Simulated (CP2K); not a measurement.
# r2SCAN/TZV2P-MOLOPT-SCAN-GTH (core potential) run of CuCl (cuprous chloride)

What is the vertical ionisation energy of CuCl (cuprous chloride) at r2SCAN/TZV2P-MOLOPT-SCAN-GTH (core potential)? 

Program for the calculation: CP2K 2026.2.

1 further run of the same task is left out (it didn't finish).

## Step 1: The system as given

CuCl has 2 atoms, charge 0, and is taken as a singlet. SMILES: `[Cl][Cu]`. The coordinates come from a PBE0-D4/def2-TZVP relaxation.

Bond lengths: Cl1–Cu2 2.076 Å.

## Step 2: A single-point energy at r2SCAN/TZV2P-MOLOPT-SCAN-GTH (core potential)

The input, molecule.xyz:

```xyz
2

Cl     0.898300    -0.345200     0.446400
Cu    -0.868800     0.285000    -0.442400
```

The input, gas.inp:

```
&GLOBAL
   PROJECT_NAME gas
   RUN_TYPE ENERGY
   PRINT_LEVEL MEDIUM
&END GLOBAL

&FORCE_EVAL
   METHOD QS
   &DFT
      BASIS_SET_FILE_NAME BASIS_MOLOPT_UZH
      POTENTIAL_FILE_NAME POTENTIAL_UZH
      CHARGE 0
      MULTIPLICITY 1
      ! Quickstep
      &QS
         METHOD GPW
         EPS_DEFAULT 1.0E-10
      &END QS
      ! real-space grids
      &MGRID
         CUTOFF 550
         REL_CUTOFF 50
         NGRIDS 4
      &END MGRID
      ! cluster boundary conditions
      &POISSON
         PERIODIC NONE
         POISSON_SOLVER MULTIPOLE
      &END POISSON
      ! SCF settings
      &SCF
         SCF_GUESS ATOMIC
         EPS_SCF 1.0E-06
         MAX_SCF 40
         &OT ON
            MINIMIZER DIIS
            PRECONDITIONER FULL_SINGLE_INVERSE
         &END OT
         &OUTER_SCF
            EPS_SCF 1.0E-06
            MAX_SCF 10
         &END OUTER_SCF
      &END SCF
      ! functional
      &XC
         &XC_FUNCTIONAL
            &MGGA_X_R2SCAN
            &END MGGA_X_R2SCAN
            &MGGA_C_R2SCAN
            &END MGGA_C_R2SCAN
         &END XC_FUNCTIONAL
      &END XC
      &PRINT
         &MOMENTS
            PERIODIC F
            REFERENCE COM
            MAX_MOMENT 1
         &END MOMENTS
         &MO_CUBES
            NLUMO 1
            NHOMO -1
            WRITE_CUBE F
         &END MO_CUBES
         &HIRSHFELD OFF
         &END HIRSHFELD
      &END PRINT
   &END DFT
   &SUBSYS
      ! box in angstrom
      &CELL
         ABC [angstrom] 8.8 7.6 7.9
         PERIODIC NONE
      &END CELL
      &TOPOLOGY
         COORD_FILE_NAME molecule.xyz
         COORD_FILE_FORMAT XYZ
         &CENTER_COORDINATES
         &END CENTER_COORDINATES
      &END TOPOLOGY
      &KIND Cl
         BASIS_SET TZV2P-MOLOPT-SCAN-GTH-q7
         POTENTIAL GTH-SCAN-q7
      &END KIND
      &KIND Cu
         BASIS_SET TZV2P-MOLOPT-SCAN-GTH-q11
         POTENTIAL GTH-SCAN-q11
      &END KIND
   &END SUBSYS
&END FORCE_EVAL
```

Run with:

```
$ OMP_NUM_THREADS=1 cp2k.psmp -i gas.inp > gas.out 2>&1
```

Log:

```text
CP2K| version string:                                       CP2K version 2026.2
[...]
 GLOBAL| Method name                                                        CP2K
[...]
 GLOBAL| Run type                                                         ENERGY
[...]
 DFT| Spin restricted Kohn-Sham (RKS) calculation                            RKS
 DFT| Multiplicity                                                             1
[...]
 DFT| Charge                                                                   0
[...]
 FUNCTIONAL| MGGA_X_R2SCAN:
[...]
 FUNCTIONAL| MGGA_C_R2SCAN:
[...]
 QS| Method:                                                                 GPW
[...]
 QS| Density cutoff [a.u.]:                                                275.0
[...]
 QS| Relative density cutoff [a.u.]:                                        25.0
[...]
                             - Atoms:                                          2
[...]
                             - Spherical basis functions:                     70
[...]
 Number of electrons:                                                         18
[...]
     1 OT DIIS     0.80E-01    3.0     0.06223981       -62.1333636698 -6.21E+01
[...]
    22 OT DIIS     0.80E-01    3.7     0.00000094       -62.3887914571 -8.20E-10
  *** SCF run converged in    22 steps ***
[...]
  Overlap energy of the core charge distribution:               0.00000007625269
  Self energy of the core charge distribution:                -98.65946731764399
  Core Hamiltonian energy:                                     29.56850283074006
  Hartree energy:                                              16.59035207959064
  Exchange-correlation energy:                                 -9.88817912605679
  Total energy:                                               -62.38879145711739
[...]
                     Mulliken Population Analysis
 #  Atom  Element  Kind  Atomic population                           Net charge
       1     Cl       1          7.404156                             -0.404156
       2     Cu       2         10.595844                              0.404156
 # Total charge                             18.000000                 -0.000000
[...]
  Dipole moment [Debye]
    X= -0.3670527E+01 Y=  0.1332259E+01 Z= -0.1867382E+01  Total=      4.3283706
[...]
 HOMO - LUMO gap [eV] :    2.251375
 ENERGY| Total FORCE_EVAL ( QS ) energy [hartree]            -62.388791457117385
[...]
```

Run time: 91 s. Hardware: 1 thread of Intel Xeon at 2.70GHz, shared host; peak memory 0.79 GiB.

## Step 3: The doublet cation

The input, qs.inp:

```
&GLOBAL
  PROJECT_NAME qs
  RUN_TYPE ENERGY
  PRINT_LEVEL MEDIUM
&END

&FORCE_EVAL
  METHOD QS
  &DFT
    BASIS_SET_FILE_NAME BASIS_MOLOPT_UZH
    POTENTIAL_FILE_NAME POTENTIAL_UZH
    CHARGE 1
    MULTIPLICITY 2
    SPIN_POLARIZED T
    # Quickstep
    &QS
      METHOD GPW
      EPS_DEFAULT 1.0E-10
    &END
    &MGRID
      CUTOFF 550
      REL_CUTOFF 50
      NGRIDS 4
    &END
    &POISSON
      PERIODIC NONE
      POISSON_SOLVER MULTIPOLE
    &END
    &SCF
      SCF_GUESS ATOMIC
      EPS_SCF 1.0E-06
      MAX_SCF 30
      &OT ON
        MINIMIZER DIIS
        PRECONDITIONER FULL_SINGLE_INVERSE
      &END
      &OUTER_SCF
        EPS_SCF 1.0E-06
        MAX_SCF 5
      &END
    &END
    # exchange and correlation
    &XC
      &XC_FUNCTIONAL
        &MGGA_X_R2SCAN
        &END
        &MGGA_C_R2SCAN
        &END
      &END
    &END
    # extra output
    &PRINT
      &MOMENTS
        PERIODIC F
        REFERENCE COM
        MAX_MOMENT 1
      &END
      &MO_CUBES
        NLUMO 5
        NHOMO -1
        WRITE_CUBE F
      &END
      &HIRSHFELD OFF
      &END
    &END
  &END
  # structure
  &SUBSYS
    &CELL
      ABC [angstrom] 8.8 7.6 7.9
      PERIODIC NONE
    &END
    &COORD
      Cl     0.898300    -0.345200     0.446400
      Cu    -0.868800     0.285000    -0.442400
    &END
    &TOPOLOGY
      &CENTER_COORDINATES
      &END
    &END
    &KIND Cl
      BASIS_SET TZV2P-MOLOPT-SCAN-GTH-q7
      POTENTIAL GTH-SCAN-q7
    &END
    &KIND Cu
      BASIS_SET TZV2P-MOLOPT-SCAN-GTH-q11
      POTENTIAL GTH-SCAN-q11
    &END
  &END
&END
```

Run with:

```
$ OMP_NUM_THREADS=1 cp2k.psmp -i qs.inp -o qs.out
```

Log:

```text
CP2K| version string:                                       CP2K version 2026.2
[...]
 GLOBAL| Method name                                                        CP2K
[...]
 GLOBAL| Run type                                                         ENERGY
[...]
 DFT| Spin unrestricted (spin-polarized) Kohn-Sham calculation               UKS
 DFT| Multiplicity                                                             2
[...]
 DFT| Charge                                                                   1
[...]
 FUNCTIONAL| MGGA_X_R2SCAN:
[...]
 FUNCTIONAL| MGGA_C_R2SCAN:
[...]
 QS| Method:                                                                 GPW
[...]
 QS| Density cutoff [a.u.]:                                                275.0
[...]
 QS| Relative density cutoff [a.u.]:                                        25.0
[...]
                             - Atoms:                                          2
[...]
                             - Spherical basis functions:                     70
[...]
 Number of electrons:                                                          9
[...]
     1 OT DIIS     0.80E-01    6.7     0.05003339       -61.4953462573 -6.15E+01
[...]
     3 OT DIIS     0.80E-01    7.1     0.00000089       -62.0497211324  2.27E-09
  *** SCF run converged in     3 steps ***
[...]
  Overlap energy of the core charge distribution:               0.00000007625269
  Self energy of the core charge distribution:                -98.65946731764399
  Core Hamiltonian energy:                                     29.05589104580893
  Hartree energy:                                              17.13648205763079
  Exchange-correlation energy:                                 -9.58262699443033
  Total energy:                                               -62.04972113238191
[...]
                     Mulliken Population Analysis
 #  Atom  Element  Kind  Atomic population (alpha,beta) Net charge  Spin moment
       1     Cl       1         3.687036     3.402250    -0.089286     0.284786
       2     Cu       2         5.312964     4.597750     1.089286     0.715214
 # Total charge and spin        9.000000     8.000000     1.000000     1.000000
[...]
  Dipole moment [Debye]
    X= -0.3815317E+01 Y=  0.1377408E+01 Z= -0.1934123E+01  Total=      4.4938549
[...]
 HOMO - LUMO gap [eV] :    1.474654
 ENERGY| Total FORCE_EVAL ( QS ) energy [hartree]            -62.049721132381912
[...]
```

Wall time 11 min (1 thread of Intel Xeon at 2.70GHz, shared host); peak memory 1 GiB.

## Step 4: Outcome

At r2SCAN/TZV2P-MOLOPT-SCAN-GTH (core potential):

| quantity | value |
| --- | --- |
| singlet CuCl: total energy | -62.38879 Eh |
| singlet CuCl: dipole moment | 4.33 D |
| singlet CuCl: HOMO energy | -6.06 eV |
| singlet CuCl: LUMO energy | -3.81 eV |
| singlet CuCl: HOMO–LUMO gap | 2.25 eV |
| doublet cation: total energy | -62.04972 Eh |
| doublet cation: HOMO energy (highest over α and β) | -14.10 eV |
| doublet cation: LUMO energy (lowest over α and β) | -12.62 eV |
| doublet cation: ⟨S²⟩ | 0.767 |
| vertical ionisation energy (to the doublet cation) | 9.227 eV |

Removing an electron at fixed nuclei costs 9.23 eV (213 kcal/mol). The negative HOMO energy of the first species, 6.06 eV, lies 3.17 eV below that difference.
